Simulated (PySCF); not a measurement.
# C2H5NSi: core binding energies at several levels of theory

How much do the core binding energies of C2H5NSi (`C[SiH2]C#N`) depend on the level of theory, and what does each level cost?

Computed with PySCF 2.14.0, with density-fitted response routines of our own, on a single molecule in the gas phase. Atoms count from 0, in the outputs and in this text.

### 1 The starting structure

9 atoms, charge 0, multiplicity 1; geometry from: GFN2-xTB. The atoms were then displaced at random by about 0.01 Å, so the start is not that level's minimum.

Bonds of the start (Å): C0–Si1 1.86, Si1–C2 1.86, C2–N3 1.19, C0–H4 1.09, C0–H5 1.09, C0–H6 1.11, Si1–H7 1.47, Si1–H8 1.48.

### 2 Geometry optimisation at PBE0-D3(BJ)/def2-SVP

What the job is given:

```
{"job": {"xc": "PBE0", "basis": "def2-SVP", "d3": "d3bj", "grid": 1, "shake": 0.01, "kind": "geom"}, "charge": 0, "multiplicity": 1}
C     -1.189520     0.338090    -0.002620
Si     0.348360    -0.709830    -0.058900
C      1.794590     0.450530     0.085460
N      2.741500     1.166170     0.182860
H     -1.285400     0.913850     0.913700
H     -2.105520    -0.246920    -0.094790
H     -1.217000     1.080830    -0.821880
H      0.530410    -1.395470    -1.341300
H      0.440390    -1.614390     1.103750
```

On the command line:

```
> OMP_NUM_THREADS=1 python probes_run.py task.json out
```

The driver reads the jobs from task.json and runs them one after another.

Output:

```text
step   0  E = -422.98465561  max force = 0.059356
step   1  E = -422.98682589  max force = 0.008618
step   2  E = -422.98770353  max force = 0.002980
step   3  E = -422.98803816  max force = 0.002155
step   4  E = -422.98813271  max force = 0.001818
step   5  E = -422.98819488  max force = 0.000878
step   6  E = -422.98820483  max force = 0.000221
optimisation converged
```

Run time: 21 s. Hardware: 1 thread of Intel Xeon Platinum 8259CL at 2.50GHz, shared host; peak memory 0.36 GiB.

The steps of the relaxation:

| step | energy from step 0 (eV) | largest force component (eV/Å) |
| --- | --- | --- |
| 0 | 0.0000 | 3.0522 |
| 1 | -0.0591 | 0.4432 |
| 2 | -0.0829 | 0.1532 |
| 3 | -0.0920 | 0.1108 |
| 4 | -0.0946 | 0.0935 |
| 5 | -0.0963 | 0.0451 |
| 6 | -0.0966 | 0.0114 |

Distances of close pairs at the start and the end, largest changes first:

| bond | before (Å) | after (Å) | change (Å) |
| --- | --- | --- | --- |
| C2–N3 | 1.191 | 1.160 | -0.031 |
| Si1–H7 | 1.466 | 1.490 | +0.024 |
| Si1–H8 | 1.476 | 1.490 | +0.014 |
| C0–H4 | 1.086 | 1.100 | +0.014 |
| C0–H5 | 1.091 | 1.101 | +0.010 |
| C0–H6 | 1.106 | 1.100 | -0.006 |
| C0–Si1 | 1.862 | 1.868 | +0.006 |
| Si1–C2 | 1.860 | 1.864 | +0.005 |

The final coordinates are the input of the step that follows.

| at the end point | value |
| --- | --- |
| point group (found at 0.08 Å tolerance) | Cs |
| rotational constants (GHz, main isotopes) | 14.356, 3.315, 2.832 |
| dipole moment (D) | 3.82 |

### 3 Core holes by ΔSCF: SCAN, X2C

What the job is given:

```
{"job": {"kind": "xps"}, "charge": 0, "multiplicity": 1}
C     -1.210594     0.342136    -0.006170
Si     0.359189    -0.669303    -0.050861
C      1.820948     0.479829     0.086328
N      2.712975     1.216493     0.168191
H     -1.288084     0.899193     0.939130
H     -2.085837    -0.319848    -0.092843
H     -1.234588     1.061422    -0.838098
H      0.525546    -1.409280    -1.333007
H      0.458162    -1.617786     1.093610
```

Level: delta-SCF UKS SCAN, pcX-2 on the ionised atom, pcseg-1 elsewhere, spin-free X2C.

Output:

```text
ground state, core basis on atom 0 (C), 116 functions
  cycle   1  E = -423.92268869  |g| = 4.70e-01
  cycle   2  E = -423.77644441  |g| = 8.87e-01
  cycle   3  E = -423.95469155  |g| = 3.23e-01
  cycle   4  E = -423.97920006  |g| = 3.97e-02
  cycle   5  E = -423.97956255  |g| = 1.42e-02
  cycle   6  E = -423.97962135  |g| = 2.46e-03
  cycle   7  E = -423.97962481  |g| = 7.87e-04
  cycle   8  E = -423.97962479  |g| = 1.27e-04
  E(ground) = -424.01567352 Eh
hole in C 1s of atom 0
  cycle   1  E = -412.72113019  |g| = 1.50e+00
  cycle   2  E = -412.17517083  |g| = 1.72e+00
  cycle   3  E = -413.21133555  |g| = 4.14e-01
  cycle   4  E = -413.12376660  |g| = 5.70e-01
  cycle   5  E = -413.28474818  |g| = 6.19e-02
  cycle   6  E = -413.28636050  |g| = 1.44e-02
  cycle   7  E = -413.28646937  |g| = 5.44e-03
  cycle   8  E = -413.28649053  |g| = 1.26e-03
  cycle   9  E = -413.28649081  |g| = 5.25e-04
  cycle  10  E = -413.28649144  |g| = 1.89e-04
  E(ion) = -413.32134104 Eh   <S^2> = 0.7670   hole on atom = 1.000   binding energy = 291.008 eV
ground state, core basis on atom 1 (Si), 127 functions
  cycle   1  E = -424.07520898  |g| = 2.87e-01
  cycle   2  E = -424.07496669  |g| = 5.10e-02
  cycle   3  E = -424.07222469  |g| = 1.16e-01
  cycle   4  E = -424.07529382  |g| = 2.44e-02
  cycle   5  E = -424.07541251  |g| = 3.74e-03
  cycle   6  E = -424.07541675  |g| = 3.95e-04
  E(ground) = -424.06993503 Eh
hole in Si 1s of atom 1
  cycle   1  E = -355.11331089  |g| = 4.35e+00
  cycle   2  E = -354.85241342  |g| = 2.32e+00
  cycle   3  E = -354.81031103  |g| = 1.59e+00
  cycle   4  E = -355.89335145  |g| = 7.65e-01
  cycle   5  E = -356.13589993  |g| = 2.43e-01
  cycle   6  E = -356.16581242  |g| = 4.14e-02
  cycle   7  E = -356.16666144  |g| = 1.40e-02
  cycle   8  E = -356.16677131  |g| = 4.35e-03
  cycle   9  E = -356.16677948  |g| = 1.77e-03
  cycle  10  E = -356.16678171  |g| = 3.90e-04
  E(ion) = -356.16946227 Eh   <S^2> = 0.7523   hole on atom = 1.000   binding energy = 1847.666 eV
hole in Si 2p of atom 1
  cycle   1  E = -419.77171780  |g| = 1.23e+00
  cycle   2  E = -419.37738970  |g| = 1.32e+00
  cycle   3  E = -419.66895469  |g| = 9.32e-01
  cycle   4  E = -420.07229233  |g| = 2.06e-01
  cycle   5  E = -420.08832469  |g| = 7.69e-02
  cycle   6  E = -420.09158881  |g| = 1.72e-02
  cycle   7  E = -420.09174123  |g| = 4.95e-03
  cycle   8  E = -420.09175529  |g| = 9.57e-04
  cycle   9  E = -420.09175459  |g| = 5.09e-04
  cycle  10  E = -420.09175467  |g| = 2.49e-04
  E(ion) = -420.09791134 Eh   <S^2> = 0.7518   hole on atom = 1.002   binding energy = 108.084 eV
  2p3/2 = 107.841 eV   2p1/2 = 108.465 eV
ground state, core basis on atom 2 (C), 116 functions
  cycle   1  E = -423.98363500  |g| = 6.18e-02
  cycle   2  E = -423.98341567  |g| = 4.20e-02
  cycle   3  E = -423.98288207  |g| = 6.41e-02
  cycle   4  E = -423.98380055  |g| = 9.02e-03
  cycle   5  E = -423.98382517  |g| = 1.04e-03
  cycle   6  E = -423.98382591  |g| = 2.82e-04
  E(ground) = -424.02188386 Eh
hole in C 1s of atom 2
  cycle   1  E = -412.71477396  |g| = 1.50e+00
  cycle   2  E = -410.68155531  |g| = 2.31e+00
  cycle   3  E = -413.07150608  |g| = 5.31e-01
  cycle   4  E = -412.95293817  |g| = 8.09e-01
  cycle   5  E = -413.24714879  |g| = 1.84e-01
  cycle   6  E = -413.25857449  |g| = 7.66e-02
  cycle   7  E = -413.26181030  |g| = 1.46e-02
  cycle   8  E = -413.26208590  |g| = 7.34e-03
  cycle   9  E = -413.26222035  |g| = 4.77e-03
  cycle  10  E = -413.26231438  |g| = 1.61e-03
  cycle  11  E = -413.26232301  |g| = 4.98e-04
  E(ion) = -413.29785955 Eh   <S^2> = 0.8276   hole on atom = 1.000   binding energy = 291.816 eV
ground state, core basis on atom 3 (N), 116 functions
  cycle   1  E = -423.99398071  |g| = 7.57e-02
  cycle   2  E = -423.99270063  |g| = 8.09e-02
  cycle   3  E = -423.99263045  |g| = 8.24e-02
  cycle   4  E = -423.99413823  |g| = 3.80e-03
  cycle   5  E = -423.99414025  |g| = 6.55e-04
  cycle   6  E = -423.99414205  |g| = 1.42e-04
  E(ground) = -424.02869390 Eh
hole in N 1s of atom 3
  cycle   1  E = -408.39786638  |g| = 1.84e+00
  cycle   2  E = -405.52179744  |g| = 2.70e+00
  cycle   3  E = -408.79487223  |g| = 6.62e-01
  cycle   4  E = -408.92998178  |g| = 5.88e-01
  cycle   5  E = -409.07017261  |g| = 2.74e-01
  cycle   6  E = -409.10004195  |g| = 4.64e-02
  cycle   7  E = -409.10114343  |g| = 2.07e-02
  cycle   8  E = -409.10151336  |g| = 8.54e-03
  cycle   9  E = -409.10163769  |g| = 4.83e-03
  cycle  10  E = -409.10168722  |g| = 1.24e-03
  cycle  11  E = -409.10168960  |g| = 4.48e-04
  E(ion) = -409.13554685 Eh   <S^2> = 0.8230   hole on atom = 1.000   binding energy = 405.263 eV
```

Wall time 25 s (1 thread of Intel Xeon Platinum 8259CL at 2.50GHz, shared host); peak memory 0.39 GiB.

Binding energies by hole, beside the orbital energy of the ground state; the difference holds orbital relaxation and, for a density functional, its self-interaction error:

| hole | stands for | environment | ΔSCF (eV; 2p as the shell's mean) | −ε (eV) | ⟨S²⟩ |
| --- | --- | --- | --- | --- | --- |
| C1s on C0 | C0 | methyl carbon bonded to Si | 291.01 | 274.0 | 0.767 |
| Si1s on Si1 | Si1 | silicon bonded to 2 C, 2 H | 1847.67 | 1794.3 | 0.752 |
| Si2p on Si1 | Si1 | silicon bonded to 2 C, 2 H | 108.05 | 97.1 | 0.752 |
| C1s on C2 | C2 | nitrile carbon | 291.82 | 274.3 | 0.828 |
| N1s on N3 | N3 | nitrile nitrogen | 405.26 | 386.2 | 0.823 |

With the spin-orbit splitting: Si1 2p3/2 107.84, 2p1/2 108.47 eV. The table gives each 2p level as the mean over the whole 2p shell (two parts 2p3/2, one part 2p1/2), which differs a little from the single hole in the log.

### 4 X-ray photoelectron lines: B3LYP, X2C

Same as in step 3 but for these lines:

```diff
@@ -1,2 +1,2 @@
-{"job": {"kind": "xps"}, "charge": 0, "multiplicity": 1}
+{"job": {"kind": "xps", "xc": "B3LYP"}, "charge": 0, "multiplicity": 1}
 C     -1.210594     0.342136    -0.006170
```

Level: delta-SCF UKS B3LYP, pcX-2 on the ionised atom, pcseg-1 elsewhere, spin-free X2C.

Output:

```text
ground state, core basis on atom 0 (C), 116 functions
  cycle   1  E = -424.03240297  |g| = 4.40e-01
  cycle   2  E = -423.91056211  |g| = 8.44e-01
  cycle   3  E = -424.07345581  |g| = 2.01e-01
  cycle   4  E = -424.08234290  |g| = 3.66e-02
  cycle   5  E = -424.08265096  |g| = 8.89e-03
  cycle   6  E = -424.08267538  |g| = 9.09e-04
  cycle   7  E = -424.08267450  |g| = 2.06e-04
  E(ground) = -424.08258245 Eh
hole in C 1s of atom 0
  cycle   1  E = -412.82817577  |g| = 1.51e+00
  cycle   2  E = -412.40544332  |g| = 1.66e+00
  cycle   3  E = -413.34942980  |g| = 2.94e-01
  cycle   4  E = -413.33535093  |g| = 3.32e-01
  cycle   5  E = -413.38528751  |g| = 3.35e-02
  cycle   6  E = -413.38579569  |g| = 6.57e-03
  cycle   7  E = -413.38582218  |g| = 1.90e-03
  cycle   8  E = -413.38582669  |g| = 5.63e-04
  cycle   9  E = -413.38582611  |g| = 1.49e-04
  E(ion) = -413.38563175 Eh   <S^2> = 0.7596   hole on atom = 1.000   binding energy = 291.079 eV
ground state, core basis on atom 1 (Si), 127 functions
  cycle   1  E = -424.15080892  |g| = 1.64e-01
  cycle   2  E = -424.15080901  |g| = 4.16e-02
  cycle   3  E = -424.15033994  |g| = 5.64e-02
  cycle   4  E = -424.15094434  |g| = 2.08e-02
  cycle   5  E = -424.15103055  |g| = 1.34e-03
  cycle   6  E = -424.15103025  |g| = 2.49e-04
  E(ground) = -424.15099637 Eh
hole in Si 1s of atom 1
  cycle   1  E = -355.22768283  |g| = 4.39e+00
  cycle   2  E = -355.40351312  |g| = 2.09e+00
  cycle   3  E = -355.62527949  |g| = 1.18e+00
  cycle   4  E = -356.08472914  |g| = 6.88e-01
  cycle   5  E = -356.28776722  |g| = 1.49e-01
  cycle   6  E = -356.29857146  |g| = 2.59e-02
  cycle   7  E = -356.29892514  |g| = 7.55e-03
  cycle   8  E = -356.29895557  |g| = 1.79e-03
  cycle   9  E = -356.29895743  |g| = 4.92e-04
  E(ion) = -356.29896003 Eh   <S^2> = 0.7517   hole on atom = 1.000   binding energy = 1846.348 eV
hole in Si 2p of atom 1
  cycle   1  E = -419.85584200  |g| = 1.23e+00
  cycle   2  E = -419.72680259  |g| = 1.11e+00
  cycle   3  E = -419.97603126  |g| = 6.69e-01
  cycle   4  E = -420.16855048  |g| = 1.50e-01
  cycle   5  E = -420.17756861  |g| = 4.47e-02
  cycle   6  E = -420.17862571  |g| = 8.76e-03
  cycle   7  E = -420.17867061  |g| = 1.58e-03
  cycle   8  E = -420.17867060  |g| = 6.53e-04
  cycle   9  E = -420.17867187  |g| = 2.26e-04
  E(ion) = -420.17866460 Eh   <S^2> = 0.7519   hole on atom = 1.002   binding energy = 108.093 eV
  2p3/2 = 107.843 eV   2p1/2 = 108.463 eV
ground state, core basis on atom 2 (C), 116 functions
  cycle   1  E = -424.08744317  |g| = 4.79e-02
  cycle   2  E = -424.08689119  |g| = 5.67e-02
  cycle   3  E = -424.08733016  |g| = 3.63e-02
  cycle   4  E = -424.08761023  |g| = 4.12e-03
  cycle   5  E = -424.08761579  |g| = 5.74e-04
  cycle   6  E = -424.08761499  |g| = 1.09e-04
  E(ground) = -424.08743997 Eh
hole in C 1s of atom 2
  cycle   1  E = -412.82134001  |g| = 1.50e+00
  cycle   2  E = -411.86122389  |g| = 1.98e+00
  cycle   3  E = -413.10276228  |g| = 8.00e-01
  cycle   4  E = -413.30599170  |g| = 3.28e-01
  cycle   5  E = -413.35434504  |g| = 7.49e-02
  cycle   6  E = -413.35761145  |g| = 2.36e-02
  cycle   7  E = -413.35796197  |g| = 6.06e-03
  cycle   8  E = -413.35804065  |g| = 3.48e-03
  cycle   9  E = -413.35809376  |g| = 1.41e-03
  cycle  10  E = -413.35810168  |g| = 4.50e-04
  E(ion) = -413.35792724 Eh   <S^2> = 0.7831   hole on atom = 1.000   binding energy = 291.965 eV
ground state, core basis on atom 3 (N), 116 functions
  cycle   1  E = -424.09544501  |g| = 6.07e-02
  cycle   2  E = -424.09403355  |g| = 8.80e-02
  cycle   3  E = -424.09538504  |g| = 3.71e-02
  cycle   4  E = -424.09568016  |g| = 1.01e-03
  cycle   5  E = -424.09567997  |g| = 2.03e-04
  E(ground) = -424.09540289 Eh
hole in N 1s of atom 3
  cycle   1  E = -408.50687790  |g| = 1.85e+00
  cycle   2  E = -406.83260402  |g| = 2.46e+00
  cycle   3  E = -409.05581505  |g| = 4.94e-01
  cycle   4  E = -409.15257544  |g| = 2.70e-01
  cycle   5  E = -409.19160736  |g| = 1.30e-01
  cycle   6  E = -409.19876023  |g| = 2.36e-02
  cycle   7  E = -409.19898705  |g| = 1.34e-02
  cycle   8  E = -409.19909086  |g| = 3.10e-03
  cycle   9  E = -409.19910962  |g| = 1.67e-03
  cycle  10  E = -409.19911836  |g| = 3.36e-04
  E(ion) = -409.19887258 Eh   <S^2> = 0.7788   hole on atom = 1.000   binding energy = 405.355 eV
```

Wall time 27 s (1 thread of Intel Xeon Platinum 8259CL at 2.50GHz, shared host); peak memory 0.45 GiB.

Binding energies by hole, beside the orbital energy of the ground state; the difference holds orbital relaxation and, for a density functional, its self-interaction error:

| hole | stands for | environment | ΔSCF (eV; 2p as the shell's mean) | −ε (eV) | ⟨S²⟩ |
| --- | --- | --- | --- | --- | --- |
| C1s on C0 | C0 | methyl carbon bonded to Si | 291.08 | 277.3 | 0.760 |
| Si1s on Si1 | Si1 | silicon bonded to 2 C, 2 H | 1846.35 | 1803.9 | 0.752 |
| Si2p on Si1 | Si1 | silicon bonded to 2 C, 2 H | 108.05 | 99.7 | 0.752 |
| C1s on C2 | C2 | nitrile carbon | 291.96 | 277.6 | 0.783 |
| N1s on N3 | N3 | nitrile nitrogen | 405.36 | 390.0 | 0.779 |

With the spin-orbit splitting: Si1 2p3/2 107.84, 2p1/2 108.46 eV. The table gives each 2p level as the mean over the whole 2p shell (two parts 2p3/2, one part 2p1/2), which differs a little from the single hole in the log.

### 5 Core holes by ΔSCF: PBE0, X2C

Same as in step 4 but for these lines:

```diff
@@ -1,2 +1,2 @@
-{"job": {"kind": "xps", "xc": "B3LYP"}, "charge": 0, "multiplicity": 1}
+{"job": {"kind": "xps", "xc": "PBE0"}, "charge": 0, "multiplicity": 1}
 C     -1.210594     0.342136    -0.006170
```

Level: delta-SCF UKS PBE0, pcX-2 on the ionised atom, pcseg-1 elsewhere, spin-free X2C.

Output:

```text
ground state, core basis on atom 0 (C), 116 functions
  cycle   1  E = -423.72418072  |g| = 3.91e-01
  cycle   2  E = -423.63714780  |g| = 7.33e-01
  cycle   3  E = -423.75952623  |g| = 1.50e-01
  cycle   4  E = -423.76444097  |g| = 3.28e-02
  cycle   5  E = -423.76469010  |g| = 6.42e-03
  cycle   6  E = -423.76470216  |g| = 6.72e-04
  cycle   7  E = -423.76470148  |g| = 1.65e-04
  E(ground) = -423.76465781 Eh
hole in C 1s of atom 0
  cycle   1  E = -412.52978641  |g| = 1.51e+00
  cycle   2  E = -412.23546952  |g| = 1.54e+00
  cycle   3  E = -413.05647405  |g| = 2.70e-01
  cycle   4  E = -413.05412735  |g| = 2.70e-01
  cycle   5  E = -413.08695727  |g| = 2.87e-02
  cycle   6  E = -413.08733889  |g| = 5.33e-03
  cycle   7  E = -413.08735887  |g| = 1.91e-03
  cycle   8  E = -413.08736303  |g| = 6.10e-04
  cycle   9  E = -413.08736304  |g| = 1.41e-04
  E(ion) = -413.08723635 Eh   <S^2> = 0.7626   hole on atom = 1.000   binding energy = 290.547 eV
ground state, core basis on atom 1 (Si), 127 functions
  cycle   1  E = -423.83227200  |g| = 2.08e-01
  cycle   2  E = -423.83225824  |g| = 3.31e-02
  cycle   3  E = -423.83185347  |g| = 5.13e-02
  cycle   4  E = -423.83238467  |g| = 1.49e-02
  cycle   5  E = -423.83242988  |g| = 1.67e-03
  cycle   6  E = -423.83243004  |g| = 1.59e-04
  E(ground) = -423.83241932 Eh
hole in Si 1s of atom 1
  cycle   1  E = -354.94077089  |g| = 4.38e+00
  cycle   2  E = -355.27170567  |g| = 1.93e+00
  cycle   3  E = -355.50818675  |g| = 1.03e+00
  cycle   4  E = -355.84963280  |g| = 6.00e-01
  cycle   5  E = -356.00497492  |g| = 1.16e-01
  cycle   6  E = -356.01164977  |g| = 1.90e-02
  cycle   7  E = -356.01184129  |g| = 5.41e-03
  cycle   8  E = -356.01185723  |g| = 1.29e-03
  cycle   9  E = -356.01185838  |g| = 3.97e-04
  E(ion) = -356.01187959 Eh   <S^2> = 0.7518   hole on atom = 1.000   binding energy = 1845.491 eV
hole in Si 2p of atom 1
  cycle   1  E = -419.55069164  |g| = 1.22e+00
  cycle   2  E = -419.49677390  |g| = 1.02e+00
  cycle   3  E = -419.71297268  |g| = 5.94e-01
  cycle   4  E = -419.86495199  |g| = 1.31e-01
  cycle   5  E = -419.87190478  |g| = 3.65e-02
  cycle   6  E = -419.87261653  |g| = 6.54e-03
  cycle   7  E = -419.87264143  |g| = 1.23e-03
  cycle   8  E = -419.87264231  |g| = 5.83e-04
  cycle   9  E = -419.87264305  |g| = 2.52e-04
  E(ion) = -419.87265133 Eh   <S^2> = 0.7524   hole on atom = 1.002   binding energy = 107.751 eV
  2p3/2 = 107.502 eV   2p1/2 = 108.120 eV
ground state, core basis on atom 2 (C), 116 functions
  cycle   1  E = -423.76986487  |g| = 6.11e-02
  cycle   2  E = -423.76955756  |g| = 4.37e-02
  cycle   3  E = -423.76941258  |g| = 5.12e-02
  cycle   4  E = -423.76998391  |g| = 3.52e-03
  cycle   5  E = -423.76998546  |g| = 4.16e-04
  E(ground) = -423.76988771 Eh
hole in C 1s of atom 2
  cycle   1  E = -412.52296262  |g| = 1.50e+00
  cycle   2  E = -411.73932556  |g| = 1.87e+00
  cycle   3  E = -412.79993432  |g| = 8.08e-01
  cycle   4  E = -413.02763222  |g| = 2.59e-01
  cycle   5  E = -413.05886698  |g| = 5.19e-02
  cycle   6  E = -413.06054020  |g| = 1.83e-02
  cycle   7  E = -413.06081498  |g| = 6.84e-03
  cycle   8  E = -413.06095420  |g| = 4.26e-03
  cycle   9  E = -413.06105132  |g| = 1.47e-03
  cycle  10  E = -413.06105711  |g| = 4.55e-04
  E(ion) = -413.06094184 Eh   <S^2> = 0.8012   hole on atom = 1.000   binding energy = 291.405 eV
ground state, core basis on atom 3 (N), 116 functions
  cycle   1  E = -423.77776039  |g| = 7.81e-02
  cycle   2  E = -423.77656616  |g| = 8.19e-02
  cycle   3  E = -423.77731899  |g| = 5.65e-02
  cycle   4  E = -423.77800364  |g| = 8.61e-04
  cycle   5  E = -423.77800490  |g| = 2.25e-04
  E(ground) = -423.77779949 Eh
hole in N 1s of atom 3
  cycle   1  E = -408.20623433  |g| = 1.85e+00
  cycle   2  E = -406.98088057  |g| = 2.26e+00
  cycle   3  E = -408.77202074  |g| = 5.05e-01
  cycle   4  E = -408.87399433  |g| = 2.32e-01
  cycle   5  E = -408.89818578  |g| = 6.12e-02
  cycle   6  E = -408.90047190  |g| = 1.16e-02
  cycle   7  E = -408.90060506  |g| = 6.76e-03
  cycle   8  E = -408.90065767  |g| = 4.17e-03
  cycle   9  E = -408.90069322  |g| = 2.71e-03
  cycle  10  E = -408.90070401  |g| = 2.98e-04
  E(ion) = -408.90052413 Eh   <S^2> = 0.7896   hole on atom = 1.000   binding energy = 404.831 eV
```

Wall time 23 s (1 thread of Intel Xeon Platinum 8259CL at 2.50GHz, shared host); peak memory 0.46 GiB.

The holes in one table. −ε is the ground-state orbital energy:

| hole | stands for | environment | ΔSCF (eV; 2p as the shell's mean) | −ε (eV) | ⟨S²⟩ |
| --- | --- | --- | --- | --- | --- |
| C1s on C0 | C0 | methyl carbon bonded to Si | 290.55 | 278.7 | 0.763 |
| Si1s on Si1 | Si1 | silicon bonded to 2 C, 2 H | 1845.49 | 1807.6 | 0.752 |
| Si2p on Si1 | Si1 | silicon bonded to 2 C, 2 H | 107.71 | 100.5 | 0.752 |
| C1s on C2 | C2 | nitrile carbon | 291.41 | 279.1 | 0.801 |
| N1s on N3 | N3 | nitrile nitrogen | 404.83 | 391.8 | 0.790 |

With the spin-orbit splitting: Si1 2p3/2 107.50, 2p1/2 108.12 eV. The table gives each 2p level as the mean over the whole 2p shell (two parts 2p3/2, one part 2p1/2), which differs a little from the single hole in the log.

(Continued in part 2 of 3.)
